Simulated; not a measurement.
# CaHI: one candidate of a structure search

The task: take a trial cell of CaHI to zero force and stress, then test the end with a random kick.

Program: an electronic-structure code. Level of theory: DFT PBE, scalar-relativistic, plane waves, PAW. These are calculated values, not measurements.

### Step 1. The system as given

It takes space group Cmme (No. 67, orthorhombic). Conventional cell: a = 5.719 Å, b = 5.857 Å, c = 8.845 Å, α = 90.00°, β = 90.00°, γ = 90.00°. Ca (site symmetry mm2) is surrounded by 4 H at 2.29 Å. H (site symmetry 222) has 4 Ca at 2.29 Å as nearest neighbours. Around I (site symmetry mm2) lie 5 Ca at 3.37 to 3.82 Å and 4 H at 3.47 Å.

Coordinates:

```
CELL_PARAMETERS angstrom
2.85973 -2.92836 0.00000
2.85973 2.92836 0.00000
0.00000 0.00000 8.84526
ATOMIC_POSITIONS crystal
Ca 0.25000 0.75000 0.11526
Ca 0.75000 0.25000 0.88474
H 0.75000 0.75000 0.00000
H 0.25000 0.25000 0.00000
I 0.25000 0.75000 0.68360
I 0.75000 0.25000 0.31640
```

The guess is a distorted database cell: CaHI type (P4/nmm) distorted into a subgroup (Cmme, No. 67).

### Step 2. The guess as it stands, on a coarse mesh

input.yaml

```yaml
crystal:
  lattice:
    - [2.85972589, -2.92836057, 0.0]
    - [2.85972589, 2.92836057, 0.0]
    - [0.0, 0.0, 8.84526435]
  atoms:
    - { symbol: Ca, position: [0.25, 0.75, 0.11526227] }
    - { symbol: Ca, position: [0.75, 0.25, 0.88473773] }
    - { symbol: H, position: [0.75, 0.75, 0.0] }
    - { symbol: H, position: [0.25, 0.25, 0.0] }
    - { symbol: I, position: [0.25, 0.75, 0.68360079] }
    - { symbol: I, position: [0.75, 0.25, 0.31639921] }
basis:
  ecutwfc: 420
kpoints:
  mp_grid: { grid: [4, 4, 2] }
hamiltonian:
  xc: pbe
scf:
  occupations: { method: gaussian, width: 0.1 }
  lower_state_search: "off"
output:
  forces: true
  stress: true
  eigenvalues: true
```

Run with:

```sh
$ dft run input.yaml --threads 1 --pin off --max-ram 2560MiB --backend cpu --events-out ev --progress --plain --runs-dir out
```

The program printed, shortened:

```text
Warning: RAYON_NUM_THREADS=1 ignored (pool sized by the plan → 1); use --threads N
[...]
Pseudopotentials: kind: paw
Pseudopotential: Ca, paw, valence charge 10, recommended cutoff 420 eV (normal), Ca.paw
Pseudopotential: H, paw, valence charge 1, recommended cutoff 420 eV (normal), H.paw
Pseudopotential: I, paw, valence charge 17, recommended cutoff 420 eV (normal), I.paw
Functional definition: PBE
[...]
Crystal: 6 atoms, lattice volume = 148.146 Å³
Basis set: ecut = 420 eV, 2885 PW (Γ), exchange–correlation on 60×60×120 points (8 copies of the dense FFT grid, shifted against one another)
Bands: 34, of which v1, the nominal top of the filled ones, is band 28 counted from 1 (27 counted from 0)
Symmetry: 8 space group operations
[...]
SCF converged after 9 iterations
Free energy (F): -18697.786268 eV
[...]
E sigma→0 (E₀):  -18697.786268 eV
Fermi energy:    6.612384 eV
[...]
--- Forces (eV/Å), atoms counted from 1 ---
  atom   1  Ca    -0.00000000    -0.00000000     0.90411902
  atom   2  Ca     0.00000000     0.00000000    -0.90411902
  atom   3  H     -0.00000000     0.00000000    -0.00000000
  atom   4  H      0.00000000    -0.00000000     0.00000000
  atom   5  I     -0.00000000    -0.00000000     0.56180808
  atom   6  I      0.00000000     0.00000000    -0.56180808
[...]
--- Stress (GPa, compression-positive) ---
        0.138854       0.000000       0.000000
        0.000000      -0.462973       0.000000
        0.000000       0.000000      -0.457373
  P = ⅓ Tr σ = -0.2605 GPa (-2.605 kbar)
--- Band table (eV; the first three rows and the last of 14) ---
[...]
```

It took 5 s on 1 thread of Arm Neoverse V1, shared host; peak memory 0.38 GiB.

The probe gives pressure -0.3 GPa, largest force 0.90 eV/Å, gap on this mesh 2.99 eV. A cheap, loose relaxation comes first.

(Part 1 of 4 ends here.)
